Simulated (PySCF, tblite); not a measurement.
# AlH₃: Lewis adducts, NMR shifts

What do calculations give for the Lewis adducts, NMR shifts of AlH₃ (`[AlH3]`)?

Programs: tblite 0.8.0 and PySCF 2.14.0, with routines of our own; each step states its level. All values are computed. Atoms count from 0.

## (1) The starting structure

4 atoms, charge 0, multiplicity 1; geometry from: start built from the parent or by distance geometry.

## (2) Relaxing the molecule with GFN2-xTB

The job: settings as JSON, then the geometry in Å.

```
{"job": {"kind": "relax", "xc": "GFN2-xTB", "basis": "xTB"}, "charge": 0, "multiplicity": 1}
Al    -0.000100    -0.004000     0.069700
H      1.550600    -0.140700    -0.049500
H     -0.888900    -1.331700    -0.020900
H     -0.641100     1.486000    -0.045000
```

Launch:

```sh
> OMP_NUM_THREADS=1 python redox_run.py task.json out
```

The driver reads the jobs from task.json and runs them one after another.

Standard output:

```text
step      E/eV     max force
  0     -70.34494    0.766
  1     -70.36303    0.638
  2     -70.40878    0.495
  3     -70.41232    0.314
  4     -70.41573    0.078
  5     -70.41614    0.097
  6     -70.41671    0.098
  7     -70.41730    0.071
  8     -70.41777    0.059
  9     -70.41796    0.042
 10     -70.41805    0.030
 11     -70.41812    0.022
 12     -70.41818    0.014
 13     -70.41820    0.009
```

Relaxation path:

```tsv
step	energy from step 0 (eV)	largest force (eV/Å)
0	0.0000	0.7659
1	-0.0181	0.6381
2	-0.0638	0.4951
3	-0.0674	0.3140
4	-0.0708	0.0781
5	-0.0712	0.0972
6	-0.0718	0.0976
7	-0.0724	0.0714
8	-0.0728	0.0593
9	-0.0730	0.0421
10	-0.0731	0.0305
11	-0.0732	0.0223
12	-0.0732	0.0144
13	-0.0733	0.0091
```

Distances of close pairs at the start and the end, largest changes first:

```tsv
bond	before (Å)	after (Å)	change (Å)
Al0–H3	1.626	1.553	-0.073
Al0–H2	1.600	1.553	-0.048
Al0–H1	1.561	1.553	-0.008
```

The end geometry stands in the next job.

## (3) Harmonic vibrations with GFN2-xTB

The job: settings as JSON, then the geometry in Å.

```
{"job": {"kind": "ir", "xc": "GFN2-xTB", "basis": "xTB"}, "charge": 0, "multiplicity": 1}
Al     0.004836     0.002182    -0.011008
H      1.551815    -0.138219    -0.024037
H     -0.889727    -1.266898     0.005813
H     -0.646456     1.412480    -0.016476
```

Standard output:

```text
mode    cm-1     km/mol
  1     765.3    226.45
  2     765.9    226.39
  3     767.8    227.44
  4    1733.0      0.96
  5    1761.2    390.81
  6    1763.5    389.88
ZPE 45.199  H(298)-E 55.827  G(298)-E -5.872 kJ/mol  S 206.94 J/(mol K)
```

The strongest bands and the atoms that carry them (share of the mass-weighted mode):

```tsv
cm⁻¹	km/mol	atoms
765	226.4	H2 62 %, H3 24 %
766	226.4	H1 55 %, H3 39 %
768	227.4	H2 30 %, H3 30 %, H1 30 %, Al0 10 %
1733	1.0	H3 36 %, H1 35 %, H2 29 %
1761	390.8	H1 48 %, H3 47 %
1764	389.9	H2 67 %, H3 14 %, H1 13 %
```

## (4) Relaxing the molecule at PBE0-D3(BJ)/ma-def2-SVP

The job: settings as JSON, then the geometry in Å.

```
{"job": {"xc": "PBE0", "basis": "ma-def2-SVP", "d3": "d3bj", "grid": 1, "kind": "geom"}, "charge": 0, "multiplicity": 1}
Al     0.004836     0.002182    -0.011008
H      1.551815    -0.138219    -0.024037
H     -0.889727    -1.266898     0.005813
H     -0.646456     1.412480    -0.016476
```

Standard output:

```text
step   0  E = -243.99245003  max force = 0.010630
step   1  E = -243.99342813  max force = 0.003296
step   2  E = -243.99354741  max force = 0.000238
step   3  E = -243.99354834  max force = 0.000019
optimisation converged
```

It took 0.97 s on 1 thread of Arm Neoverse V2, shared host.

Relaxation path:

```tsv
step	energy from step 0 (eV)	largest force component (eV/Å)
0	0.0000	0.5466
1	-0.0266	0.1695
2	-0.0299	0.0122
3	-0.0299	0.0010
```

Distances of close pairs at the start and the end, largest changes first:

```tsv
bond	before (Å)	after (Å)	change (Å)
Al0–H2	1.553	1.590	+0.037
Al0–H1	1.553	1.590	+0.037
Al0–H3	1.553	1.590	+0.037
```

The end geometry:

```xyz
4

Al    0.0050    0.0022   -0.0115
H     1.5880   -0.1480   -0.0260
H    -0.9168   -1.2934    0.0088
H    -0.6560    1.4485   -0.0172
```

```tsv
at the end point	value
point group (found at 0.08 Å tolerance)	D3h
rotational constants (GHz, main isotopes)	132.2, 132.2, 66.104
dipole moment (D)	0.00
```

## (5) Optimising the geometry with GFN2-xTB

This step treats C5H5N, `c1ccncc1`.

The job: settings as JSON, then the geometry in Å.

```
{"job": {"kind": "relax", "xc": "GFN2-xTB", "basis": "xTB"}, "charge": 0, "multiplicity": 1}
N     -1.530400    -0.261000     0.000600
C     -0.725900    -1.326800    -0.007900
C      0.656700    -1.079700     0.012700
C      1.160700     0.220200    -0.025200
C      0.256700     1.245400    -0.001900
C     -1.096800     0.998000    -0.016600
H     -1.112100    -2.348200     0.015300
H      1.332700    -1.903400     0.021600
H      2.259300     0.371000    -0.009900
H      0.597700     2.282300    -0.019200
H     -1.787900     1.807500    -0.021400
```

Standard output:

```text
step      E/eV     max force
  0    -439.24292    2.186
  1    -439.37317    1.100
  2    -439.42180    0.837
  3    -439.44923    0.354
  4    -439.45612    0.253
  5    -439.46066    0.217
  6    -439.46332    0.213
  7    -439.46544    0.112
  8    -439.46619    0.091
  9    -439.46651    0.051
 10    -439.46664    0.031
 11    -439.46671    0.020
 12    -439.46674    0.024
 13    -439.46678    0.020
 14    -439.46680    0.012
 15    -439.46681    0.007
```

Step by step:

```tsv
step	energy from step 0 (eV)	largest force (eV/Å)
0	0.0000	2.1863
1	-0.1302	1.1004
2	-0.1789	0.8371
3	-0.2063	0.3542
4	-0.2132	0.2532
5	-0.2177	0.2174
6	-0.2204	0.2132
7	-0.2225	0.1116
8	-0.2233	0.0915
9	-0.2236	0.0511
10	-0.2237	0.0309
11	-0.2238	0.0198
12	-0.2238	0.0236
13	-0.2239	0.0199
14	-0.2239	0.0121
15	-0.2239	0.0073
```

Distances of close pairs at the start and the end, largest changes first:

```tsv
bond	before (Å)	after (Å)	change (Å)
C3–H8	1.109	1.081	-0.028
C3–C4	1.367	1.386	+0.019
C5–H10	1.064	1.082	+0.018
C1–C2	1.405	1.387	-0.018
N0–C1	1.335	1.322	-0.014
C2–H7	1.066	1.079	+0.014
C4–H9	1.092	1.079	-0.012
C4–C5	1.376	1.387	+0.011
```

The next job starts from the end point, and lists it.

## (6) Infrared spectrum with GFN2-xTB

The job: settings as JSON, then the geometry in Å.

```
{"job": {"kind": "ir", "xc": "GFN2-xTB", "basis": "xTB"}, "charge": 0, "multiplicity": 1}
N     -1.560493    -0.269241    -0.005201
C     -0.697783    -1.270396     0.004811
C      0.677717    -1.092289     0.005260
C      1.171195     0.202739    -0.006479
C      0.272123     1.257319    -0.014565
C     -1.083219     0.963137    -0.013232
H     -1.133841    -2.261247     0.012548
H      1.342289    -1.942614     0.015182
H      2.236282     0.386611    -0.009441
H      0.612865     2.281275    -0.021413
H     -1.826285     1.750047    -0.019398
```

Standard output:

```text
mode    cm-1     km/mol
  1     326.5      0.00
  2     375.8      3.50
  3     581.3      3.94
  4     616.9      0.59
  5     687.3     16.37
  6     720.4      6.52
  7     892.1      0.00
  8     912.6      0.57
  9     925.7      0.00
 10     937.4      0.02
 11     986.2     11.93
 12    1081.2      1.01
 13    1098.4      1.23
 14    1101.5      3.53
 15    1165.5      0.00
 16    1207.9      2.29
 17    1275.3      1.56
 18    1284.3      1.34
 19    1409.9      7.13
 20    1450.1      6.79
 21    1574.5      8.96
 22    1582.9     44.94
 23    3054.2     29.10
 24    3056.9     30.49
 25    3069.2     21.68
 26    3090.2     67.72
 27    3093.4     23.98
ZPE 224.645  H(298)-E 238.930  G(298)-E 154.081 kJ/mol  S 284.59 J/(mol K)
```

Which atoms move in the most intense modes:

```tsv
cm⁻¹	km/mol	atoms
687	16.4	N0 16 %, C2 14 %, C4 14 %, H10 11 %
986	11.9	N0 23 %, C3 15 %, C4 15 %, C2 15 %
1583	44.9	C5 22 %, C1 22 %, C2 20 %, C4 20 %
3054	29.1	H6 90 %
3057	30.5	H10 90 %
3069	21.7	H8 80 %
3090	67.7	H7 56 %, H9 34 %
3093	24.0	H9 50 %, H7 28 %, H8 12 %
```

## (7) Relaxing the molecule at PBE0-D3(BJ)/ma-def2-SVP

This step treats C5H5N, `c1ccncc1`.

The job, as its differences from that of step 6:

```diff
@@ -1,2 +1,2 @@
-{"job": {"kind": "ir", "xc": "GFN2-xTB", "basis": "xTB"}, "charge": 0, "multiplicity": 1}
+{"job": {"xc": "PBE0", "basis": "ma-def2-SVP", "d3": "d3bj", "grid": 1, "kind": "geom"}, "charge": 0, "multiplicity": 1}
 N     -1.560493    -0.269241    -0.005201
```

Standard output:

```text
step   0  E = -247.82392359  max force = 0.010024
step   1  E = -247.82502267  max force = 0.001458
step   2  E = -247.82502940  max force = 0.000083
optimisation converged
```

It took 15 s on 1 thread of Arm Neoverse V2, shared host.

The steps of the relaxation:

```tsv
step	energy from step 0 (eV)	largest force component (eV/Å)
0	0.0000	0.5155
1	-0.0299	0.0750
2	-0.0301	0.0043
```

Close pairs (by a distance rule), those that changed most:

```tsv
bond	before (Å)	after (Å)	change (Å)
C5–H10	1.082	1.096	+0.014
C1–H6	1.083	1.096	+0.013
C4–H9	1.079	1.092	+0.013
C2–H7	1.079	1.092	+0.013
C3–H8	1.081	1.093	+0.012
N0–C5	1.322	1.331	+0.010
N0–C1	1.322	1.331	+0.009
C4–C5	1.387	1.396	+0.009
```

Final coordinates:

```tsv
atom	x (Å)	y (Å)	z (Å)
N0	-1.5751	-0.2771	-0.0032
C1	-0.7003	-1.2804	0.0050
C2	0.6830	-1.0954	0.0041
C3	1.1762	0.2073	-0.0058
C4	0.2677	1.2632	-0.0144
C5	-1.0957	0.9646	-0.0127
H6	-1.1214	-2.2923	0.0127
H7	1.3538	-1.9572	0.0111
H8	2.2528	0.3968	-0.0068
H9	0.6041	2.3022	-0.0224
H10	-1.8367	1.7721	-0.0194
```

```tsv
at the end point	value
point group (found at 0.08 Å tolerance)	C2v
rotational constants (GHz, main isotopes)	6.045, 5.836, 2.969
dipole moment (D)	2.37
```

## (8) Single point (AlH3): wB97X-D3(BJ)/ma-def2-TZVP

Geometry: PBE0-D3(BJ)/ma-def2-SVP.

The job: settings as JSON, then the geometry in Å.

```
{"job": {"kind": "sp", "xc": "wB97X", "basis": "ma-def2-TZVP", "d3": "d3bj", "grid": 2}, "charge": 0, "multiplicity": 1}
Al     0.005023     0.002228    -0.011489
H      1.587996    -0.148016    -0.025993
H     -0.916752    -1.293401     0.008774
H     -0.655996     1.448460    -0.017229
```

Standard output:

```text
coarse grid: 3488 points
cycle   1  E = -244.2220077776  dE = -3.433e-01  |g| = 1.605e-01  |ddm| = 1.277e+00
cycle   2  E = -244.2316314064  dE = -9.624e-03  |g| = 5.477e-02  |ddm| = 2.119e-01
cycle   3  E = -244.2321991060  dE = -5.677e-04  |g| = 1.700e-02  |ddm| = 5.181e-02
cycle   4  E = -244.2322781154  dE = -7.901e-05  |g| = 2.326e-03  |ddm| = 2.170e-02
cycle   5  E = -244.2322821433  dE = -4.028e-06  |g| = 2.734e-04  |ddm| = 5.904e-03
final grid: 28008 points
cycle   6  E = -244.2326364825  dE = -3.088e-06  |g| = 2.037e-03  |ddm| = 2.513e-03
cycle   7  E = -244.2326366460  dE = -1.635e-07  |g| = 9.142e-04  |ddm| = 6.979e-04
cycle   8  E = -244.2326366891  dE = -4.313e-08  |g| = 1.599e-05  |ddm| = 1.921e-04
cycle   9  E = -244.2326366892  dE = -4.252e-11  |g| = 1.318e-06  |ddm| = 2.099e-05
converged SCF energy = -244.2326366892
```

Wall time 0.41 s (1 thread of Arm Neoverse V2, shared host).

## (9) Geometry optimisation with GFN2-xTB

This step treats AlH₄−, `[AlH4-]`.

The job: settings as JSON, then the geometry in Å.

```
{"job": {"kind": "relax", "xc": "GFN2-xTB", "basis": "xTB"}, "charge": -1, "multiplicity": 1}
Al     0.021300    -0.003900    -0.016800
H      1.577300    -0.139400    -0.049000
H     -0.899300    -1.301000     0.012000
H     -0.658500     1.463100    -0.037800
H      0.066800    -0.168800     1.596300
```

Standard output:

```text
step      E/eV     max force
  0     -89.99962    2.763
  1     -90.16994    2.342
  2     -90.68124    2.046
  3     -90.77742    1.774
  4     -90.91808    0.606
  5     -90.94506    0.417
  6     -90.96063    0.320
  7     -90.96831    0.237
  8     -90.97563    0.282
  9     -90.98177    0.224
 10     -90.98486    0.088
 11     -90.98525    0.049
 12     -90.98539    0.035
 13     -90.98563    0.034
 14     -90.98583    0.057
 15     -90.98606    0.075
 16     -90.98631    0.072
 17     -90.98654    0.045
 18     -90.98664    0.014
 19     -90.98666    0.004
```

The steps of the relaxation:

```tsv
step	energy from step 0 (eV)	largest force (eV/Å)
0	0.0000	2.7628
1	-0.1703	2.3423
2	-0.6816	2.0464
3	-0.7778	1.7743
4	-0.9185	0.6057
5	-0.9454	0.4165
6	-0.9610	0.3201
7	-0.9687	0.2373
8	-0.9760	0.2817
9	-0.9822	0.2238
10	-0.9852	0.0876
11	-0.9856	0.0487
12	-0.9858	0.0352
13	-0.9860	0.0340
14	-0.9862	0.0574
15	-0.9864	0.0753
16	-0.9867	0.0720
17	-0.9869	0.0446
18	-0.9870	0.0141
19	-0.9870	0.0036
```

Close pairs (by a distance rule), those that changed most:

```tsv
bond	before (Å)	after (Å)	change (Å)
Al0–H1	1.562	1.627	+0.065
Al0–H2	1.591	1.627	+0.036
Al0–H3	1.617	1.628	+0.011
Al0–H4	1.622	1.628	+0.006
```

The end geometry stands in the next job.

## (10) Vibrational analysis with GFN2-xTB

The job: settings as JSON, then the geometry in Å.

```
{"job": {"kind": "ir", "xc": "GFN2-xTB", "basis": "xTB"}, "charge": -1, "multiplicity": 1}
Al     0.021493    -0.029757     0.301023
H      1.535514    -0.148552    -0.283554
H     -0.875712    -1.263261    -0.266026
H     -0.635365     1.381856    -0.174247
H      0.061593    -0.090225     1.927466
```

Standard output:

```text
mode    cm-1     km/mol
  1     671.6      0.00
  2     671.9      0.00
  3     813.3    850.21
  4     813.5    850.53
  5     813.5    850.63
  6    1368.6    702.23
  7    1370.1    701.95
  8    1371.3    701.51
  9    1472.1      0.14
ZPE 56.020  H(298)-E 67.259  G(298)-E 4.745 kJ/mol  S 209.67 J/(mol K)
```

Which atoms move in the most intense modes:

```tsv
cm⁻¹	km/mol	atoms
813	850.2	H2 25 %, H1 25 %, H3 21 %, H4 20 %
814	850.6	H3 26 %, H4 25 %, H1 21 %, H2 20 %
814	850.5	H4 23 %, H2 23 %, H1 22 %, H3 22 %
1369	702.2	H4 59 %, H3 35 %
1370	702.0	H3 37 %, H2 24 %, H1 22 %, H4 13 %
1371	701.5	H1 49 %, H2 47 %
1472	0.1	H2 26 %, H1 26 %, H3 24 %, H4 24 %
```

## (11) Relaxing the molecule at PBE0-D3(BJ)/ma-def2-SVP

This step treats AlH₄−, `[AlH4-]`.

The job: settings as JSON, then the geometry in Å.

```
{"job": {"xc": "PBE0", "basis": "ma-def2-SVP", "d3": "d3bj", "grid": 1, "kind": "geom"}, "charge": -1, "multiplicity": 1}
Al     0.021493    -0.029757     0.301023
H      1.535514    -0.148552    -0.283554
H     -0.875712    -1.263261    -0.266026
H     -0.635365     1.381856    -0.174247
H      0.061593    -0.090225     1.927466
```

Standard output:

```text
step   0  E = -244.64029349  max force = 0.005311
step   1  E = -244.64067823  max force = 0.002253
step   2  E = -244.64077253  max force = 0.000102
step   3  E = -244.64077291  max force = 0.000012
optimisation converged
```

Run time: 1.1 s. Hardware: 1 thread of Arm Neoverse V2, shared host.

Step by step:

```tsv
step	energy from step 0 (eV)	largest force component (eV/Å)
0	0.0000	0.2731
1	-0.0105	0.1159
2	-0.0130	0.0052
3	-0.0130	0.0006
```

Close pairs (by a distance rule), those that changed most:

```tsv
bond	before (Å)	after (Å)	change (Å)
Al0–H2	1.627	1.652	+0.024
Al0–H1	1.627	1.651	+0.024
Al0–H3	1.628	1.651	+0.024
Al0–H4	1.628	1.651	+0.023
```

The final coordinates are the input of the step that follows.

```tsv
at the end point	value
point group (found at 0.08 Å tolerance)	Td (approximate: the rotational constants differ)
rotational constants (GHz, main isotopes)	68.961, 68.950, 68.932
```

## (12) Single point (AlH4−): wB97X-D3(BJ)/ma-def2-TZVP

Geometry: PBE0-D3(BJ)/ma-def2-SVP.

The job: settings as JSON, then the geometry in Å.

```
{"job": {"kind": "sp", "xc": "wB97X", "basis": "ma-def2-TZVP", "d3": "d3bj", "grid": 2}, "charge": -1, "multiplicity": 1}
Al     0.021432    -0.030089     0.300891
H      1.558807    -0.144101    -0.291296
H     -0.887492    -1.279885    -0.281649
H     -0.645703     1.404061    -0.174017
H      0.060492    -0.100052     1.950430
```

Standard output:

```text
coarse grid: 4104 points
cycle   1  E = -244.8707433405  dE = -5.099e-01  |g| = 1.878e-01  |ddm| = 1.357e+00
cycle   2  E = -244.8896652838  dE = -1.892e-02  |g| = 3.403e-02  |ddm| = 3.862e-01
cycle   3  E = -244.8902407714  dE = -5.755e-04  |g| = 6.624e-03  |ddm| = 7.791e-02
cycle   4  E = -244.8902771659  dE = -3.639e-05  |g| = 1.123e-03  |ddm| = 2.471e-02
cycle   5  E = -244.8902780240  dE = -8.581e-07  |g| = 3.274e-04  |ddm| = 4.414e-03
final grid: 33384 points
cycle   6  E = -244.8908406692  dE = -3.331e-06  |g| = 2.525e-03  |ddm| = 2.951e-03
cycle   7  E = -244.8908409290  dE = -2.598e-07  |g| = 1.167e-03  |ddm| = 8.385e-04
cycle   8  E = -244.8908410019  dE = -7.284e-08  |g| = 1.548e-05  |ddm| = 2.678e-04
cycle   9  E = -244.8908410019  dE = -9.084e-11  |g| = 2.579e-06  |ddm| = 1.795e-05
converged SCF energy = -244.8908410019
```

Wall time 0.49 s (1 thread of Arm Neoverse V2, shared host).

## (13) Single point (AlH₄−): wB97X-D3(BJ)/ma-def2-TZVP in dichloromethane

Geometry: PBE0-D3(BJ)/ma-def2-SVP.

The job: settings as JSON, then the geometry in Å.

```
{"job": {"kind": "sp", "xc": "wB97X", "basis": "ma-def2-TZVP", "d3": "d3bj", "grid": 2, "solvent": "dichloromethane"}, "charge": -1, "multiplicity": 1}
Al     0.021432    -0.030089     0.300891
H      1.558807    -0.144101    -0.291296
H     -0.887492    -1.279885    -0.281649
H     -0.645703     1.404061    -0.174017
H      0.060492    -0.100052     1.950430
```

Standard output:

```text
final grid: 33384 points
cycle   1  E = -244.9731667106  dE = -1.219e-03  |g| = 9.964e-03  |ddm| = 7.175e-02
cycle   2  E = -244.9732469941  dE = -8.028e-05  |g| = 2.778e-03  |ddm| = 1.951e-02
cycle   3  E = -244.9732543903  dE = -7.396e-06  |g| = 8.872e-04  |ddm| = 7.126e-03
cycle   4  E = -244.9732545399  dE = -1.496e-07  |g| = 1.101e-04  |ddm| = 9.899e-04
cycle   5  E = -244.9732545557  dE = -1.576e-08  |g| = 3.135e-05  |ddm| = 6.209e-04
cycle   6  E = -244.9732545566  dE = -9.478e-10  |g| = 4.549e-06  |ddm| = 1.980e-04
converged SCF energy = -244.9732545566
```

Wall time 0.57 s (1 thread of Arm Neoverse V2, shared host).

## (14) Single point (AlH3): wB97X-D3(BJ)/ma-def2-TZVP in dichloromethane

Geometry: PBE0-D3(BJ)/ma-def2-SVP.

The job: settings as JSON, then the geometry in Å.

```
{"job": {"kind": "sp", "xc": "wB97X", "basis": "ma-def2-TZVP", "d3": "d3bj", "grid": 2, "solvent": "dichloromethane"}, "charge": 0, "multiplicity": 1}
Al     0.005023     0.002228    -0.011489
H      1.587996    -0.148016    -0.025993
H     -0.916752    -1.293401     0.008774
H     -0.655996     1.448460    -0.017229
```

Standard output:

```text
final grid: 28008 points
cycle   1  E = -244.2387258229  dE = -4.884e-04  |g| = 8.035e-03  |ddm| = 7.965e-02
cycle   2  E = -244.2387579316  dE = -3.211e-05  |g| = 2.894e-03  |ddm| = 2.934e-02
cycle   3  E = -244.2387612650  dE = -3.333e-06  |g| = 1.129e-03  |ddm| = 9.165e-03
cycle   4  E = -244.2387617775  dE = -5.125e-07  |g| = 9.198e-05  |ddm| = 4.912e-03
cycle   5  E = -244.2387617840  dE = -6.447e-09  |g| = 1.344e-05  |ddm| = 5.606e-04
converged SCF energy = -244.2387617840
```

Run time: 0.38 s. Hardware: 1 thread of Arm Neoverse V2, shared host.

## (15) Relaxing the molecule with GFN2-xTB

This step treats AlH3F−, `[F][AlH3-]`.

The job: settings as JSON, then the geometry in Å.

```
{"job": {"kind": "relax", "xc": "GFN2-xTB", "basis": "xTB"}, "charge": -1, "multiplicity": 1}
Al     0.021300    -0.003900    -0.016800
H      1.577300    -0.139400    -0.049000
H     -0.899300    -1.301000     0.012000
H     -0.658500     1.463100    -0.037800
F      0.186800     0.094800    -1.857500
```

Standard output:

```text
step      E/eV     max force
  0    -207.71161    4.208
  1    -208.00403    3.382
  2    -208.24761    4.822
  3    -208.41812    1.009
  4    -208.49733    1.035
  5    -208.66648    0.637
  6    -208.67902    0.352
  7    -208.69225    0.246
  8    -208.69716    0.301
  9    -208.70276    0.288
 10    -208.70559    0.152
 11    -208.70650    0.055
 12    -208.70671    0.050
 13    -208.70707    0.061
 14    -208.70744    0.079
 15    -208.70785    0.095
 16    -208.70820    0.090
 17    -208.70848    0.060
 18    -208.70859    0.025
 19    -208.70862    0.007
```

The steps of the relaxation:

```tsv
step	energy from step 0 (eV)	largest force (eV/Å)
0	0.0000	4.2078
1	-0.2924	3.3819
2	-0.5360	4.8224
3	-0.7065	1.0092
4	-0.7857	1.0353
5	-0.9549	0.6371
6	-0.9674	0.3517
7	-0.9806	0.2465
8	-0.9855	0.3010
9	-0.9912	0.2880
10	-0.9940	0.1525
11	-0.9949	0.0545
12	-0.9951	0.0502
13	-0.9955	0.0612
14	-0.9958	0.0793
15	-0.9962	0.0952
16	-0.9966	0.0904
17	-0.9969	0.0602
18	-0.9970	0.0254
19	-0.9970	0.0067
```

Close pairs (by a distance rule), those that changed most:

```tsv
bond	before (Å)	after (Å)	change (Å)
Al0–F4	1.851	1.696	-0.154
Al0–H1	1.562	1.614	+0.052
Al0–H2	1.591	1.614	+0.023
Al0–H3	1.617	1.614	-0.003
```

The end geometry stands in the next job.

## (16) Harmonic vibrations with GFN2-xTB

The job: settings as JSON, then the geometry in Å.

```
{"job": {"kind": "ir", "xc": "GFN2-xTB", "basis": "xTB"}, "charge": -1, "multiplicity": 1}
Al     0.044586     0.022477    -0.351782
H      1.553650    -0.124359     0.202149
H     -0.855260    -1.238296     0.100259
H     -0.618568     1.407235     0.147279
F      0.103170     0.046521    -2.047020
```

Standard output:

```text
mode    cm-1     km/mol
  1     485.6     84.98
  2     486.2     85.15
  3     632.1      1.73
  4     782.2    429.86
  5     782.5    430.72
  6     838.0    854.52
  7    1413.0    745.30
  8    1414.9    744.19
  9    1518.6     63.05
ZPE 49.961  H(298)-E 62.153  G(298)-E -11.144 kJ/mol  S 245.84 J/(mol K)
```

Which atoms move in the most intense modes:

```tsv
cm⁻¹	km/mol	atoms
486	85.0	H2 49 %, H1 35 %
486	85.2	H3 56 %, H1 22 %
782	429.9	H3 50 %, H1 42 %
782	430.7	H2 61 %, H1 21 %, H3 12 %
838	854.5	H3 27 %, H1 27 %, H2 27 %, Al0 16 %
1413	745.3	H3 55 %, H1 40 %
1415	744.2	H2 61 %, H1 24 %
1519	63.0	H2 34 %, H1 33 %, H3 32 %
```

[end of part 1 of 3]
